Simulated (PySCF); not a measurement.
# CoCl₃: ligand-field states, part 2 of 2

PySCF 2.14.0. Atoms count from 0.

### Step 5. Ligand-field states: state-averaged CASSCF (pyramidal angle at 105°)

What the job is given:

```
{"job": {"kind": "lf", "basis": {"metal": "x2c-TZVPall", "ligand": "x2c-SVPall"}, "nevpt": true, "reuse": true}, "charge": 0, "metal": "Co", "open_shell": "d6"}
Co     0.000000     0.000000     0.000000
Cl     2.067081     0.000000    -0.553873
Cl    -1.033541     1.790145    -0.553873
Cl    -1.033541    -1.790145    -0.553873
```

With the program's defaults for keys left out, this is: state-averaged CASSCF of the metal d shell, SC-NEVPT2 on the averaged canonical orbitals, state-interaction spin-orbit coupling.

Standard output:

```text
basis functions 102, electrons 78, active (6e, 5o)
start from the orbitals of the previous structure
stage 1: DIIS on the effective Fock matrix, level shift 0.30
cycle   1  E = -2773.6149706940  dE = -2.774e+03  max|g| = 7.432e-01
cycle   2  E = -2773.8487088853  dE = -2.337e-01  max|g| = 2.526e-01
cycle   3  E = -2773.9659194096  dE = -1.172e-01  max|g| = 3.728e-01
cycle   4  E = -2773.7784775171  dE =  1.874e-01  max|g| = 3.405e-01
cycle   5  E = -2773.5090107463  dE =  2.695e-01  max|g| = 5.406e-01
cycle   6  E = -2773.0117574128  dE =  4.973e-01  max|g| = 8.341e-01
cycle   7  E = -2772.3904624295  dE =  6.213e-01  max|g| = 1.124e+00
cycle   8  E = -2771.9499474307  dE =  4.405e-01  max|g| = 1.256e+00
cycle   9  E = -2771.5912491288  dE =  3.587e-01  max|g| = 1.374e+00
cycle  10  E = -2771.4172835713  dE =  1.740e-01  max|g| = 1.526e+00
cycle  11  E = -2771.3926867568  dE =  2.460e-02  max|g| = 1.536e+00
cycle  12  E = -2771.4447219274  dE = -5.204e-02  max|g| = 1.457e+00
cycle  13  E = -2771.4267278622  dE =  1.799e-02  max|g| = 1.418e+00
cycle  14  E = -2771.6280729877  dE = -2.013e-01  max|g| = 1.347e+00
cycle  15  E = -2771.9117999861  dE = -2.837e-01  max|g| = 1.249e+00
stage 2: quasi-Newton rotations from the point of smallest gradient
cycle  17  E = -2773.9020579810  dE = -5.335e-02  max|g| = 4.889e-01
cycle  18  E = -2774.0102538523  dE = -1.082e-01  max|g| = 1.338e-01
cycle  19  E = -2774.0307872213  dE = -2.053e-02  max|g| = 1.304e-02
cycle  20  E = -2774.0318715154  dE = -1.084e-03  max|g| = 6.961e-03
cycle  21  E = -2774.0321708628  dE = -2.993e-04  max|g| = 3.449e-03
cycle  22  E = -2774.0322083999  dE = -3.754e-05  max|g| = 9.614e-04
cycle  23  E = -2774.0322126236  dE = -4.224e-06  max|g| = 2.513e-04
cycle  24  E = -2774.0322129529  dE = -3.293e-07  max|g| = 1.122e-04
cycle  25  E = -2774.0322130212  dE = -6.831e-08  max|g| = 3.000e-05
cycle  26  E = -2774.0322130245  dE = -3.282e-09  max|g| = 1.734e-05
cycle  27  E = -2774.0322130251  dE = -6.062e-10  max|g| = 3.830e-06
converged average energy = -2774.0322130251

 mult deg   label        CASSCF/cm-1   NEVPT2/cm-1
   5   1   5A1                 0.0           0.0
   5   2   5E               1729.0        4279.7
   3   1   3A2             19361.6       14257.1
   3   2   3E              18990.3       14589.0
   5   2   5E               9264.0       16351.8
   3   2   3E              20381.9       16956.1
   1   1   1A1             27791.3       18166.5
   3   1   3A1             21133.1       18653.7
   3   2   3E              21958.3       20941.0
   3   2   3E              23292.2       22367.3
   3   1   3A2             24196.9       22957.7
   3   1   3A1             25709.7       23232.7
   1   1   1A2             29256.1       24170.6
   3   2   3E              25491.1       25456.8
   1   2   1E              30076.7       25537.9
   3   2   3E              26161.1       27250.0
   3   1   3A1             28520.9       27260.3
   3   2   3E              28020.2       27776.2
   3   1   3A2             25837.0       28266.5
   1   1   1A1             31314.8       29089.1
   1   2   1E              31689.8       29784.7
   3   1   3A2             29488.5       30353.1
   1   2   1E              33666.8       32893.2
   3   1   3A2             30640.7       33298.4
   3   2   3E              31848.0       33980.0
   1   1   1A1             34535.7       35377.4
   1   2   1E              34322.4       36125.5
   1   1   1A2             34985.7       36418.7
   1   2   1E              38076.7       36852.0
   1   1   1A1             38833.6       37321.0
   3   2   3E              38090.4       37585.9
   1   2   1E              39725.8       38365.2
   3   2   3E              33821.0       38394.4
   1   1   1A2             38482.3       38440.1
   3   1   3A2             34810.1       38650.1
   3   1   3A1             34670.0       39053.0
   1   1   1A1             37760.8       39240.5
   3   2   3E              35252.3       39408.6
   1   1   1A2             44900.8       39558.3
   1   1   1A1             43100.5       40642.9
   1   2   1E              39109.0       41454.0
   1   1   1A1             44737.3       41824.7
   3   2   3E              40695.7       42341.7
   1   2   1E              46206.0       43199.5
   1   2   1E              41275.7       43423.7
   3   1   3A1             41321.4       43781.8
   1   2   1E              52543.9       50199.1
   3   1   3A2             56898.6       51706.0
   1   1   1A1             51628.5       52269.1
   3   1   3A1             57516.5       52638.8
   3   1   3A2             60566.6       54450.9
   1   2   1E              56152.6       55467.9
   3   2   3E              59363.8       55704.4
   1   1   1A2             57182.1       57333.1
   3   2   3E              62617.0       59055.1
   1   1   1A1             67329.3       60219.7
   1   2   1E              66627.2       60639.7
   1   2   1E              70983.0       67028.8
   3   2   3E              69341.9       68010.7
   1   2   1E              71687.4       68366.7

spin-orbit levels / cm-1
      0.00  x1  5A1 0.98
     13.58  x2  5A1 0.99
     54.37  x2  5A1 0.99
   4109.79  x2  5E 1.00
   4244.77  x2  5E 0.99
   4370.33  x2  5E 0.99
   4466.15  x1  5E 1.00
   4513.79  x1  5E 0.98
   4598.83  x2  5E 0.99
  14027.30  x1  3A2 0.75 3E 0.25
  14092.14  x2  3A2 0.68 3E 0.30
  14449.53  x2  3E 0.98
  14813.94  x1  3E 0.98
  14878.46  x2  3E 0.67 3A2 0.31
  14970.61  x1  3E 0.71 3A2 0.23 1A1 0.05
  15971.67  x2  5E 0.99
  16200.97  x1  5E 0.99
  16202.51  x1  5E 0.98
  16411.41  x2  5E 0.98
  16604.45  x2  5E 0.96
  16776.54  x1  5E 0.84 3E 0.14
  16784.44  x1  5E 0.84 3E 0.14
  16893.38  x1  3E 0.76 5E 0.15 1A1 0.07
  16955.77  x1  3E 0.81 5E 0.14 3A1 0.04
  17023.74  x2  3E 0.94
  17069.57  x2  3E 0.95
  18509.95  x1  1A1 0.86 3E 0.08
  18774.35  x2  3A1 0.96
  18792.60  x1  3A1 0.94 3E 0.04
  20867.11  x1  3E 0.96
```

It took 6.1 s on 1 thread of Arm Neoverse V1, shared host; peak memory 0.25 GiB.

From this job:

```
             quantity     value
spin-orbit constant ζ  496 cm⁻¹
```

Powder susceptibility:

| T (K) | χT (cm³ K/mol) | μ(eff) |
| --- | --- | --- |
| 2 | 0.713 | 2.39 |
| 20 | 3.050 | 4.94 |
| 100 | 3.351 | 5.18 |
| 300 | 3.388 | 5.21 |

### Step 6. Ligand-field states: state-averaged CASSCF (pyramidal angle at 110°)

What the job is given:

```
{"job": {"kind": "lf", "basis": {"metal": "x2c-TZVPall", "ligand": "x2c-SVPall"}, "nevpt": true, "reuse": true}, "charge": 0, "metal": "Co", "open_shell": "d6"}
Co     0.000000     0.000000     0.000000
Cl     2.010942     0.000000    -0.731923
Cl    -1.005471     1.741527    -0.731923
Cl    -1.005471    -1.741527    -0.731923
```

With the program's defaults for keys left out, this is: state-averaged CASSCF of the metal d shell, SC-NEVPT2 on the averaged canonical orbitals, state-interaction spin-orbit coupling.

Standard output:

```text
basis functions 102, electrons 78, active (6e, 5o)
start from the orbitals of the previous structure
stage 1: DIIS on the effective Fock matrix, level shift 0.30
cycle   1  E = -2773.5861792914  dE = -2.774e+03  max|g| = 7.254e-01
cycle   2  E = -2773.8647229322  dE = -2.785e-01  max|g| = 2.554e-01
cycle   3  E = -2773.9691881210  dE = -1.045e-01  max|g| = 2.809e-01
cycle   4  E = -2773.7485494647  dE =  2.206e-01  max|g| = 3.633e-01
cycle   5  E = -2773.3616312760  dE =  3.869e-01  max|g| = 6.324e-01
cycle   6  E = -2772.6033647803  dE =  7.583e-01  max|g| = 1.017e+00
cycle   7  E = -2771.6599177775  dE =  9.434e-01  max|g| = 1.476e+00
cycle   8  E = -2771.1599502668  dE =  5.000e-01  max|g| = 1.660e+00
cycle   9  E = -2770.8728065827  dE =  2.871e-01  max|g| = 1.727e+00
cycle  10  E = -2770.8219336963  dE =  5.087e-02  max|g| = 1.601e+00
cycle  11  E = -2770.8803370577  dE = -5.840e-02  max|g| = 1.582e+00
cycle  12  E = -2771.0222145271  dE = -1.419e-01  max|g| = 1.535e+00
cycle  13  E = -2771.1770391439  dE = -1.548e-01  max|g| = 1.485e+00
cycle  14  E = -2771.4089242907  dE = -2.319e-01  max|g| = 1.417e+00
cycle  15  E = -2771.9216643708  dE = -5.127e-01  max|g| = 1.222e+00
stage 2: quasi-Newton rotations from the point of smallest gradient
cycle  17  E = -2773.9153491802  dE = -5.063e-02  max|g| = 4.388e-01
cycle  18  E = -2773.9954842182  dE = -8.014e-02  max|g| = 1.226e-01
cycle  19  E = -2774.0191065460  dE = -2.362e-02  max|g| = 9.967e-03
cycle  20  E = -2774.0199868809  dE = -8.803e-04  max|g| = 5.145e-03
cycle  21  E = -2774.0202631886  dE = -2.763e-04  max|g| = 2.308e-03
cycle  22  E = -2774.0202786352  dE = -1.545e-05  max|g| = 5.360e-04
cycle  23  E = -2774.0202805065  dE = -1.871e-06  max|g| = 1.809e-04
cycle  24  E = -2774.0202806571  dE = -1.506e-07  max|g| = 7.387e-05
cycle  25  E = -2774.0202806881  dE = -3.107e-08  max|g| = 2.121e-05
cycle  26  E = -2774.0202806893  dE = -1.171e-09  max|g| = 8.676e-06
converged average energy = -2774.0202806893

 mult deg   label        CASSCF/cm-1   NEVPT2/cm-1
   5   1   5A1                 0.0           0.0
   5   2   5E               1845.9        4152.5
   3   1   3A2             18484.9       12051.9
   3   2   3E              18229.6       12548.1
   1   1   1A1             26017.6       13108.4
   3   2   3E              19750.8       15415.0
   5   2   5E               8775.0       15829.3
   3   1   3A1             21208.5       19099.9
   3   2   3E              21632.3       20213.8
   3   1   3A1             24502.3       20965.5
   1   1   1A2             28078.9       21486.2
   3   1   3A2             23584.1       22583.1
   1   2   1E              28720.2       22649.0
   3   2   3E              23285.0       22827.8
   3   2   3E              25667.6       25982.8
   3   1   3A1             28508.5       27035.7
   3   2   3E              26605.1       27285.2
   3   1   3A2             26185.5       28092.4
   1   2   1E              30999.1       28336.7
   3   2   3E              28368.5       28358.6
   1   1   1A1             30926.8       29003.4
   3   1   3A2             29543.9       31574.3
   1   2   1E              33188.4       32301.8
   3   1   3A2             30369.5       32810.0
   3   2   3E              30968.8       33286.3
   1   1   1A1             34228.5       34562.8
   1   2   1E              37448.2       35492.7
   1   2   1E              34310.9       35690.0
   1   1   1A2             34915.6       36287.8
   3   2   3E              37313.7       36832.9
   1   1   1A1             39135.0       37565.1
   1   1   1A2             44372.7       37658.3
   1   1   1A1             37011.6       37662.3
   3   2   3E              33219.4       37675.5
   3   1   3A2             34923.5       38298.4
   1   1   1A1             43941.8       38355.4
   3   1   3A1             34472.0       38912.0
   3   2   3E              35103.9       39322.9
   1   2   1E              40007.7       40068.3
   1   1   1A2             38873.9       41220.9
   1   2   1E              39123.1       41775.6
   3   2   3E              40419.7       41812.2
   3   1   3A1             40323.1       42481.9
   1   2   1E              41693.0       43670.9
   1   2   1E              46493.3       43945.8
   1   1   1A1             45100.3       46817.5
   1   2   1E              51954.1       49263.5
   3   1   3A2             56293.7       50896.1
   1   1   1A1             50276.7       50922.4
   3   1   3A1             57403.0       52490.8
   3   1   3A2             59950.6       53745.2
   3   2   3E              58460.8       54230.7
   1   2   1E              55562.6       54681.5
   1   1   1A2             55954.8       55758.0
   3   2   3E              62115.3       58552.8
   1   2   1E              65033.1       58652.7
   1   1   1A1             65940.2       59498.4
   3   2   3E              67530.0       65624.9
   1   2   1E              70985.3       66570.2
   1   2   1E              70401.8       67361.5

spin-orbit levels / cm-1
      0.00  x1  5A1 0.98
     14.26  x2  5A1 0.99
     56.96  x2  5A1 0.99
   4016.67  x2  5E 1.00
   4134.26  x2  5E 0.99
   4242.18  x2  5E 0.99
   4320.34  x1  5E 1.00
   4366.19  x1  5E 0.98
   4430.75  x2  5E 0.99
  11850.75  x1  3A2 0.84 3E 0.11 1A1 0.04
  11955.05  x2  3A2 0.77 3E 0.22
  12322.16  x1  3E 0.55 1A1 0.42
  12454.04  x2  3E 0.99
  12782.40  x1  3E 0.99
  12815.05  x2  3E 0.76 3A2 0.23
  13874.08  x1  1A1 0.51 3E 0.33 3A2 0.13
  15453.14  x1  3E 0.97
  15458.09  x2  3E 0.67 5E 0.31
  15473.68  x2  3E 0.80 5E 0.18
  15510.41  x2  5E 0.55 3E 0.44
  15545.49  x1  3E 0.82 5E 0.14
  15695.14  x1  5E 0.98
  15728.66  x1  5E 0.86 3E 0.13
  15907.08  x2  5E 0.96 3E 0.03
  16089.65  x2  5E 0.97
  16257.05  x1  5E 0.98
  16258.43  x1  5E 0.98
  19168.59  x1  3A1 0.97
  19174.48  x2  3A1 0.97
  20044.61  x1  3E 0.85 1A2 0.10 3A1 0.04
```

Wall time 6 s (1 thread of Arm Neoverse V1, shared host); peak memory 0.25 GiB.

Key values:

```
             quantity     value
spin-orbit constant ζ  493 cm⁻¹
```

Powder susceptibility:

```
T (K)  χT (cm³ K/mol)  μ(eff)
    2           0.677    2.33
   20           3.022    4.92
  100           3.345    5.17
  300           3.383    5.20
```

### Step 7. Ligand field across the series

From the NEVPT2 states (cm⁻¹; the spread is that of the fitted one-electron ligand-field levels):

```
step                 setting  ground state    next state  orbital spread  Racah B    ζ  μ(eff), 300 K
   2                as given          5A1'  5E'' at 4339           14640      999  500           5.21
   3   pyramidal angle at 95           5A1    5E at 4337           14485      996  499           5.21
   4  pyramidal angle at 100           5A1    5E at 4327           14200      984  498           5.21
   5  pyramidal angle at 105           5A1    5E at 4280           13793      969  496           5.21
   6  pyramidal angle at 110           5A1    5E at 4152           13480      946  493           5.20
```

### Step 8. Summary of results

What follows sums up all 2 parts.

| quantity | value |
| --- | --- |
| spin-orbit constant ζ (step 2, state-averaged CASSCF) | 500 cm⁻¹ |
| ground multiplicity, μ(eff) at 300 K (step 2, 3 donors at 2.14 Å) | 5, 5.21 μB |
| ground multiplicity, μ(eff) at 300 K (step 3, 3 donors at 2.14 Å) | 5, 5.21 μB |
| ground multiplicity, μ(eff) at 300 K (step 4, 3 donors at 2.14 Å) | 5, 5.21 μB |
| ground multiplicity, μ(eff) at 300 K (step 5, 3 donors at 2.14 Å) | 5, 5.21 μB |
| ground multiplicity, μ(eff) at 300 K (step 6, 3 donors at 2.14 Å) | 5, 5.20 μB |

What this shows: In step 2, χT goes from 0.75 at 2 K to 3.40 cm³ K/mol at 300 K, as higher levels fill or mix in. The spread of the ligand-field levels runs from 13480 cm⁻¹ (pyramidal angle at 110) to 14640 cm⁻¹ (as given); μ(eff) at 300 K: 5.20 to 5.21 μB.
